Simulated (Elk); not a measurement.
## GaF under changes of volume

One of the cells (17.455 Å³/atom); the others are scaled copies at fixed shape and fractional positions:

```
Ga F
1.0
     0.00000    2.59403    2.59403
     2.59403    0.00000    2.59403
     2.59403    2.59403    0.00000
Ga F
1 1
Direct
  0.25000 0.25000 0.25000
  0.00000 0.00000 0.00000
```

The cell was built by a generator and needn't be a form met in nature.

- Program: Elk 11.2.3 (patched build)
- Functional: PBE
- Potentials or basis: APW+lo converged
- rgkmax: 10
- k mesh: 9 × 9 × 9
- Occupations: fermi-dirac, width 0.05 eV
- Spin: no spin polarisation

```csv
volume (Å³/atom),energy over the lowest point (meV/atom),gap on the mesh (eV)
16.086,187.94,0.64
16.428,?,?
16.771,111.62,0.89
17.455,49.69,1.12
17.797,23.44,1.23
18.140,0.00,1.33
```

Task: What does the run at 16.428 Å³/atom give?

Result: Energy over the lowest point 147.83 meV/atom; gap on the mesh 0.77 eV.

Worked out: A Birch-Murnaghan fit of order 3 (a polynomial in V^(-2/3)) to the other rows has no minimum within the range. It gives 147.91 meV/atom at 16.428 Å³/atom, against the run's 147.83. A straight line through the other rows of the gap, of slope 5.76 eV per unit of ln V (its deformation potential), gives 0.77 eV, against the run's 0.77.

Energies are extrapolated to zero smearing.

Caveats: an odd mesh through Γ misses points on the zone boundary, where band edges often lie; some core charge leaks from the spheres. Spin-orbit coupling on Ga is left out.

Time and hardware: 6 timed runs behind this (PBE equation of state; inputs of 2 atoms) needed 2.7 to 3.4 min of wall time each (median 3.2 min), on 2 threads of Arm Neoverse V2. Launch command: `OMP_NUM_THREADS=2 elk`. The hosts were shared, so the times are rough.
